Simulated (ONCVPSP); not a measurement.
# Pseudopotential generation for actinium: ONCV, PBE

Aim: build the potential from the settings below, then test how well it stands in for the atom: other configurations, scattering, ghost states and the plane-wave cutoff that it needs.

Program: ONCVPSP 4.0.1. Reference atom: PBE, scalar-relativistic, spherical and spin-unpolarised. All values are calculated.

## 1. Settings

Typed settings, in words:

```
element                 : actinium (Ac, Z = 89)
type                    : optimised norm-conserving Vanderbilt (ONCV)
frozen core             : [Xe] 4f14 5d10
valence charge          : 11
reference configuration : 6s2 6p6 (charge +3)
partial waves           : 6s: rc 1.55 bohr, ncon 4, nbas 7, qcut 3.5 1/bohr, 2 projectors, debl 1.6 Ha; 6p: rc 2.80 bohr, ncon 4, nbas 9, qcut 5.7 1/bohr, 1 projector; d scattering state at 0.16 Ha: rc 2.55 bohr, ncon 4, nbas 8, qcut 3.3 1/bohr, 2 projectors, debl 3.8 Ha; f scattering state at 0.31 Ha: rc 1.55 bohr, ncon 4, nbas 8, qcut 7.2 1/bohr, local
local potential         : the f channel
core correction         : not asked for
```

The outer shells as boxes (Hund's rule for the drawing; the calculation is spin-unpolarised):

```
[Xe] core
4f [↑↓][↑↓][↑↓][↑↓][↑↓][↑↓][↑↓]
5d [↑↓][↑↓][↑↓][↑↓][↑↓]
6s [↑↓]
6p [↑↓][↑↓][↑↓]
```

## 2. Generating the potential

Input file Ac.dat:

```
# ATOM AND REFERENCE CONFIGURATION
# atsym  z   nc   nv     iexc    psfile
  Ac 89.00   13    2        4      upf
#
#   n    l    f
    1    0    2.00
    2    0    2.00
    2    1    6.00
    3    0    2.00
    3    1    6.00
    3    2   10.00
    4    0    2.00
    4    1    6.00
    4    2   10.00
    4    3   14.00
    5    0    2.00
    5    1    6.00
    5    2   10.00
    6    0    2.00
    6    1    6.00
#
# PSEUDOPOTENTIAL AND OPTIMIZATION
# lmax
    3
#
#   l,   rc,      ep,       ncon, nbas, qcut
    0    1.55    0.00    4    7    3.50
    1    2.80    0.00    4    9    5.70
    2    2.55    0.16    4    8    3.30
    3    1.55    0.31    4    8    7.20
#
# LOCAL POTENTIAL
# lloc, lpopt,  rc(5),   dvloc0
    3    5    1.55    0.00
#
# VANDERBILT-KLEINMAN-BYLANDER PROJECTORs
# l, nproj, debl
    0    2    1.60
    1    1    2.30
    2    2    3.80
    3    0    0.40
#
# MODEL CORE CHARGE
# icmod, fcfact, rcfact
    0    0.00    0.00
#
# LOG DERIVATIVE ANALYSIS
# epsh1, epsh2, depsh
   -4.00    5.00    0.02
#
# OUTPUT GRID
# rlmax, drl
    6.00    0.01
#
# TEST CONFIGURATIONS
# ncnf
    4
# nvcnf
#   n    l    f
    4
    6    0    2.00
    6    1    6.00
    6    2    1.00
    7    0    2.00
#
    4
    6    0    2.00
    6    1    6.00
    6    2    1.00
    7    0    1.00
#
    3
    6    0    2.00
    6    1    6.00
    6    2    1.00
#
    4
    6    0    2.00
    6    1    6.00
    6    2    1.00
    7    1    2.00
#
```

Started as:

```sh
$ oncvpsp.x < Ac.dat > Ac.out
```

What the program wrote to Ac.out (without the consistency checks and plot data):

```text
ONCVPSP  (Optimized Norm-Conservinng Vanderbilt PSeudopotential)
scalar-relativistic version 4.0.1

#   n    l    f        energy (Ha)
    1    0    2.00    -3.9375716E+03
    2    0    2.00    -7.2755922E+02
    2    1    6.00    -6.1077544E+02
    3    0    2.00    -1.8203875E+02
    3    1    6.00    -1.4935014E+02
    3    2   10.00    -1.1962291E+02
    4    0    2.00    -4.5841969E+01
    4    1    6.00    -3.5155707E+01
    4    2   10.00    -2.3934777E+01
    4    3   14.00    -1.1863111E+01
    5    0    2.00    -1.0464783E+01
    5    1    6.00    -7.2425991E+00
    5    2   10.00    -3.7493661E+00
    6    0    2.00    -2.2849453E+00
    6    1    6.00    -1.5156468E+00

Reference configufation results
  iterations    17
  all-electron total energy (Ha)   -2.57026055D+04

Begin loop to  construct optimized pseudo wave functions
and semi-local pseudopoentials for all angular momenta

WARNING wellstate: negative energy specified for n= 7 l=  0
WARNING scattering state with energy  0.25000000
WARNING will be used for the first projector

   Wellstate for l =  0  n =  8
     eigenvalue =   0.2500
     asymptotic potential =   0.7500
     half-point radius =  3.4154

Calculating optimized projector #   1

 for l=   0

    Fraction of norm inside rc  0.494155
    Optimizing pswf for qcut=   3.50 a_B^-1,  ecut=   6.11 Ha
    Residual kinetic energy error=  6.13D-02 Ha

    Energy error per electron        Cutoff
         Ha          eV             Ha
         0.01000     0.27211       17.26
         0.00100     0.02721       41.53
         0.00010     0.00272       50.03
         0.00001     0.00027       57.01

Calculating optimized projector #   2

 for l=   0

    Fraction of norm inside rc  0.040730
    Optimizing pswf for qcut=   3.50 a_B^-1,  ecut=   6.11 Ha
    Residual kinetic energy error=  3.05D-02 Ha

    Energy error per electron        Cutoff
         Ha          eV             Ha
         0.01000     0.27211        8.04
         0.00100     0.02721       35.20
         0.00010     0.00272       68.16
         0.00001     0.00027       79.40

Calculating optimized projector #   1

 for l=   1

    Fraction of norm inside rc  0.913791
    Optimizing pswf for qcut=   5.70 a_B^-1,  ecut=  16.23 Ha
    Residual kinetic energy error=  1.08D-08 Ha

    Energy error per electron        Cutoff
         Ha          eV             Ha
         0.01000     0.27211        4.89
         0.00100     0.02721        8.69
         0.00010     0.00272       10.91
         0.00001     0.00027       12.69

WARNING wellstate: moderately localized bound state found for n= 6 l=  2
WARNING scattering state with energy  0.05000000
WARNING will be used for the first projector

   Wellstate for l =  2  n =  8
     eigenvalue =   0.0500
     asymptotic potential =   0.5500
     half-point radius =  8.1991

   Wellstate for l =  2  n = 10
     eigenvalue =   3.8500
     asymptotic potential =   4.3500
     half-point radius =  4.5290

Calculating optimized projector #   1

 for l=   2

    Fraction of norm inside rc  0.085777
    Optimizing pswf for qcut=   3.31 a_B^-1,  ecut=   5.47 Ha
    Residual kinetic energy error=  1.61D-04 Ha

    Energy error per electron        Cutoff
         Ha          eV             Ha
         0.01000     0.27211        3.12
         0.00100     0.02721        4.14
         0.00010     0.00272       10.39
         0.00001     0.00027       34.15

Calculating optimized projector #   2

 for l=   2

    Fraction of norm inside rc  0.085588
    Optimizing pswf for qcut=   3.31 a_B^-1,  ecut=   5.47 Ha
    Residual kinetic energy error=  1.84D-01 Ha

    Energy error per electron        Cutoff
         Ha          eV             Ha
         0.01000     0.27211        7.96
         0.00100     0.02721       12.02
         0.00010     0.00272       40.16
         0.00001     0.00027       48.02

WARNING wellstate: moderately localized bound state found for n= 5 l=  3
WARNING scattering state with energy  0.05000000
WARNING will be used for the first projector

   Wellstate for l =  3  n =  6
     eigenvalue =   0.0500
     asymptotic potential =   0.5500
     half-point radius =  3.4058

Calculating optimized projector #   1

 for l=   3

    Fraction of norm inside rc  0.112371
    Optimizing pswf for qcut=   7.21 a_B^-1,  ecut=  25.98 Ha
    Residual kinetic energy error=  3.86D-03 Ha

    Energy error per electron        Cutoff
         Ha          eV             Ha
         0.01000     0.27211       23.07
         0.00100     0.02721       48.73
         0.00010     0.00272      107.94
         0.00001     0.00027      126.08

Construct Vanderbilt / Kleinmman-Bylander projectors

B matrix Hermiticity error, ll=   0
   1   2   -2.4777E-04

  Orthonormal projector coefficients  3.3501E+01  9.2061E+00

B matrix Hermiticity error, ll=   2
   1   2   -9.6573E-05

  Orthonormal projector coefficients  7.7532E+00  1.2414E+00

Pseudoatom total energy  -28.344852

Diagnostic tests using Vanderbilt-Kleinman-Bylander pseudopotentials
  1 or more projectors used as specified by nproj input data

   l    rcore       rmatch      e in        delta e   norm test  slope test

   0   1.5572187   1.6044992  -2.2849453  -0.0000132   1.0000980   1.0001406
   0   1.5572187   1.6044992   0.2500000  -0.0000040   1.0006050   1.0006050

   1   2.8154622   2.9009457  -1.5156468  -0.0000005   0.9999980   1.0000001

   2   2.5584799   2.6361609   0.0500000   0.0000001   1.0000855   1.0000855
   2   2.5584799   2.6361609   3.8500000   0.0000464   1.0003239   1.0003239

   3   1.5572187   1.6044992   0.0500000   0.0000016   1.0000017   1.0000017

 Testing for bound ghosts
   n   l    E NL Schr. Eq   E Basis Diag.   E Cutoff

   1   0       -2.284958       -2.283411     77.18

   2   1       -1.515647       -1.512497     38.41

   3   2       -0.772930       -0.772259     54.59

 Testing for highly-localized positive-energy ghosts
       l    <radius>/rc     E Basis Diag.   E Cutoff

       0        0.679434       83.323644     77.18  WARNING - GHOST(+)

       1        0.339739       -0.800184     38.41  WARNING - GHOST(+)

       2        0.498180        5.025063     54.59  WARNING - GHOST(+)

Test configuration 0

   n   l     f        eae           eps        diff
   1   0  2.0000-3937.57159151
   2   0  2.0000 -727.55922274
   2   1  6.0000 -610.77544247
   3   0  2.0000 -182.03874715
   3   1  6.0000 -149.35014021
   3   2 10.0000 -119.62291223
   4   0  2.0000  -45.84196949
   4   1  6.0000  -35.15570748
   4   2 10.0000  -23.93477653
   4   3 14.0000  -11.86311063
   5   0  2.0000  -10.46478322
   5   1  6.0000   -7.24259914
   5   2 10.0000   -3.74936610
   6   0  2.0000   -2.28494528   -2.28495845   -1.32D-05
   6   1  6.0000   -1.51564685   -1.51564735   -5.05D-07

    Total energies and differences
      AE_ref= -2.57026055D+04  AE_tst= -2.57026055D+04  dif=  0.00D+00
      PS_ref= -2.83448517D+01  PS_tst= -2.83448517D+01  dif=  4.26D-14
      PSP excitation error= -4.26D-14

Test configuration 1

psatom: WARNING lschvkbb convergence error n,l,iter=   3   2  52
ea(ii),et,emin,emax -1.040800E-01 -9.367196E-02 -9.367196E-02 -9.367196E-02
run_config: WARNING for fully non-local PS atom, stg. 2
 WARNING no output for configuration 2

Test configuration 2

   n   l     f        eae           eps        diff
   1   0  2.0000-3936.97444227
   2   0  2.0000 -726.96091656
   2   1  6.0000 -610.17719622
   3   0  2.0000 -181.44124361
   3   1  6.0000 -148.75267554
   3   2 10.0000 -119.02522792
   4   0  2.0000  -45.24551349
   4   1  6.0000  -34.55939204
   4   2 10.0000  -23.33852785
   4   3 14.0000  -11.26693063
   5   0  2.0000   -9.87109469
   5   1  6.0000   -6.64983989
   5   2 10.0000   -3.15813610
   6   0  2.0000   -1.70407783   -1.70602266   -1.94D-03
   6   1  6.0000   -0.95085297   -0.95156617   -7.13D-04
   6   2  1.0000   -0.27369279   -0.27695678   -3.26D-03
   7   0  1.0000   -0.31870128   -0.31860248    9.88D-05

    Total energies and differences
      AE_ref= -2.57026055D+04  AE_tst= -2.57036466D+04  dif= -1.04D+00
      PS_ref= -2.83448517D+01  PS_tst= -2.93901561D+01  dif= -1.05D+00
      PSP excitation error=  4.18D-03

Test configuration 3

   n   l     f        eae           eps        diff
   1   0  2.0000-3937.22573634
   2   0  2.0000 -727.21147405
   2   1  6.0000 -610.42774363
   3   0  2.0000 -181.69177052
   3   1  6.0000 -149.00319744
   3   2 10.0000 -119.27572272
   4   0  2.0000  -45.49592035
   4   1  6.0000  -34.80975974
   4   2 10.0000  -23.58885545
   4   3 14.0000  -11.51725124
   5   0  2.0000  -10.12084807
   5   1  6.0000   -6.89931924
   5   2 10.0000   -3.40697541
   6   0  2.0000   -1.95050922   -1.95263805   -2.13D-03
   6   1  6.0000   -1.19388860   -1.19479826   -9.10D-04
   6   2  1.0000   -0.49092224   -0.49472277   -3.80D-03

    Total energies and differences
      AE_ref= -2.57026055D+04  AE_tst= -2.57032332D+04  dif= -6.28D-01
      PS_ref= -2.83448517D+01  PS_tst= -2.89765768D+01  dif= -6.32D-01
      PSP excitation error=  4.03D-03

Test configuration 4

psatom: WARNING lschvkbb convergence error n,l,iter=   3   1   2
ea(ii),et,emin,emax -5.542148E-01 -6.096363E-01 -6.096363E-01 -6.096363E-01
run_config: WARNING for fully non-local PS atom, stg. 2
 WARNING no output for configuration 5
```

Run time: 7.3 s. Hardware: 1 thread of AMD EPYC 7R43, shared host.

The projector energies used in the s channel were -2.285, 0.250 Ha; the program set a typed value aside. The projector energies used in the d channel were 0.050, 3.850 Ha; the program set a typed value aside. The projector energies used in the f channel were 0.050 Ha; the program set a typed value aside.

Partial waves on a coarse radial grid (AE all-electron, PS pseudo):

```
r (bohr)    6p AE   6p PS    6s AE   6s PS
   0.140  -0.1642  0.0090  -0.1864  0.0185
   0.280   0.3017  0.0363   0.3503  0.0604
   0.420  -0.0299  0.0829  -0.1847  0.1273
   0.560  -0.3962  0.1493  -0.5286  0.2070
   0.700  -0.4337  0.2345  -0.3752  0.3004
   0.840  -0.2292  0.3349   0.0156  0.4244
   0.980   0.0652  0.4443   0.4121  0.5857
   1.120   0.3481  0.5543   0.7085  0.7572
   1.260   0.5734  0.6553   0.8841  0.8916
   1.400   0.7294  0.7384   0.9563  0.9566
   1.540   0.8208  0.7969   0.9528  0.9527
   1.680   0.8587  0.8272   0.8996  0.8995
   1.820   0.8558  0.8292   0.8179  0.8178
   1.960   0.8237  0.8059   0.7229  0.7229
   2.100   0.7723  0.7624   0.6253  0.6253
   2.240   0.7095  0.7050   0.5317  0.5317
   2.380   0.6414  0.6398   0.4459  0.4459
   2.520   0.5722  0.5719   0.3698  0.3697
   2.660   0.5052  0.5051   0.3038  0.3037
   2.800   0.4420  0.4420   0.2476  0.2476
   2.940   0.3840  0.3840   0.2006  0.2006
   3.080   0.3315  0.3315   0.1616  0.1616
   3.220   0.2846  0.2846   0.1296  0.1296
   3.360   0.2432  0.2432   0.1035  0.1035
   3.500   0.2069  0.2069   0.0823  0.0823
   3.640   0.1753  0.1753   0.0652  0.0652
```

## 3. The configuration tests of the same run

2 tests gave no usable energy difference (6s2 6p6 6d1 7s2; 6s2 6p6 6d1 7p2).

The tests as a table, with energies relative to 6s2 6p6.

```tsv
valence configuration	charge	ΔE all-electron (eV)	error AE − PS (meV)
6s2 6p6 6d1 7s1	+1	-28.330	+114
6s2 6p6 6d1	+2	-17.080	+110
```

## 4. Logarithmic derivatives

Taken from the files of the generation run. The phase is arctan(r·R′/R) of the radial function R, unwrapped, with energies in Ha. A pole is an energy at which the radial function vanishes at the test radius. The pseudo phase is shifted by a multiple of π to meet the all-electron one at the reference energy. Levels narrower than the energy grid can be missing from the poles. The last column is the largest difference on the grid between −0.5 and +0.5 Ha.

```tsv
channel	radius (bohr)	reference (Ha)	poles AE	poles PS	window around the reference with phases within 0.05 rad (Ha)	largest difference near zero (rad)
s	1.58	-2.28	1.29	1.29	below 4.1	0.000
p	2.85	-1.52	-1.28, 2.13	-1.29, -0.75, 2.21	below -1.0	2.993
d	2.59	0.05	-3.74, 0.32, 4.95	0.32, 4.71	-1.1 to 1.9	0.002
f	1.58	0.05	0.88	0.95	-0.8 to 2.1	0.006
```

Phases (rad) along the scan:

```
E (Ha)    p AE     p PS    s AE    s PS
 -3.98   1.391    1.391   0.655   0.651
 -3.50   1.367    1.367   0.232   0.229
 -3.02   1.330    1.329  -0.357  -0.358
 -2.54   1.258    1.257  -0.828  -0.828
 -2.06   1.023    1.016  -1.098  -1.098
 -1.58  -1.165   -1.165  -1.254  -1.254
 -1.10  -1.664   -1.684  -1.352  -1.352
 -0.62  -1.869   -4.878  -1.420  -1.420
 -0.14  -2.392   -5.246  -1.470  -1.470
  0.34  -4.036   -6.799  -1.510  -1.510
  0.82  -4.476   -7.556  -1.542  -1.542
  1.30  -4.606   -7.725  -1.571  -1.572
  1.78  -4.675   -7.804  -1.598  -1.599
  2.26  -4.726   -7.859  -1.623  -1.625
  2.74  -4.774   -7.911  -1.649  -1.654
  3.22  -4.839   -7.981  -1.675  -1.687
  3.70  -4.969   -8.140  -1.705  -1.730
  4.18  -5.600   -9.269  -1.740  -1.805
  4.66  -7.392  -10.674  -1.784  -2.027
```

## 5. Plane-wave cutoff and ghosts

From the same output: the cutoffs (Ha) at which the residual kinetic energy of the hardest occupied pseudo-wave falls to 1 and 0.1 mHa per electron are 42 Ha and 50 Ha.

The program's own ghost test: no bound ghost flagged; GHOST(+) flagged for s at 2267.4 eV, p at -21.8 eV, d at 136.7 eV.

Cutoff (Ha) at which the first wave of each channel reaches a given error (Ha per electron):

```
  error     s     p     d      f
1.0e-02  17.3   4.9   3.1   23.1
3.2e-03  35.0   7.3   3.6   27.0
1.0e-03  41.5   8.7   4.1   48.7
3.2e-04  46.3  10.0   5.1   97.1
1.0e-04  50.0  10.9  10.4  107.9
3.2e-05  52.9  11.8  28.3  115.2
1.0e-05  57.0  12.7  34.2  126.1
```

## 6. Results

| quantity | value |
| --- | --- |
| cutoffs for 1 and 0.1 mHa per electron, occupied waves | 42 Ha and 50 Ha |
| bound ghosts | none below the valence levels; a pole at negative energy in p is suspect |
| GHOST(+) flags | p at -22 eV, d at 137 eV (1 near or above the test basis's cutoff) |
| largest test error (AE − PS) | +114 meV, for 6s2 6p6 6d1 7s1 (2 tests unsolved) |
| largest phase difference near zero energy, channels read | 2.993 rad |
| projector energies reset by the program | s: -2.285, 0.250 Ha; d: 0.050, 3.850 Ha; f: 0.050 Ha |

**Reading.** By total energies transferability is poor: the largest error is 114 meV on 28.3 eV, for 6s2 6p6 6d1 7s1. Of the tests 2 gave no usable energy difference, which is a warning in itself. It counts as hard, with 42 Ha needed at the looser tolerance. At the looser tolerance the 6s wave is the slowest; 6p needs 9 Ha. That counts occupied waves only; other projectors can need more. The ghost test, which looks below the valence levels, finds nothing, but the pseudo curve has an extra pole at negative energy (p at -0.75 Ha): a spurious bound state among the atom's levels is likely, and the file can't be cleared. Of the channels read, p scatters worst near zero energy, by up to 2.99 rad. A step near π is an extra or missing state, not a misfit of shape. The pseudo curves have a pole with no partner nearby in the atom's: p at -0.75 Ha. The program also flags highly localised states, GHOST(+) (p, d).
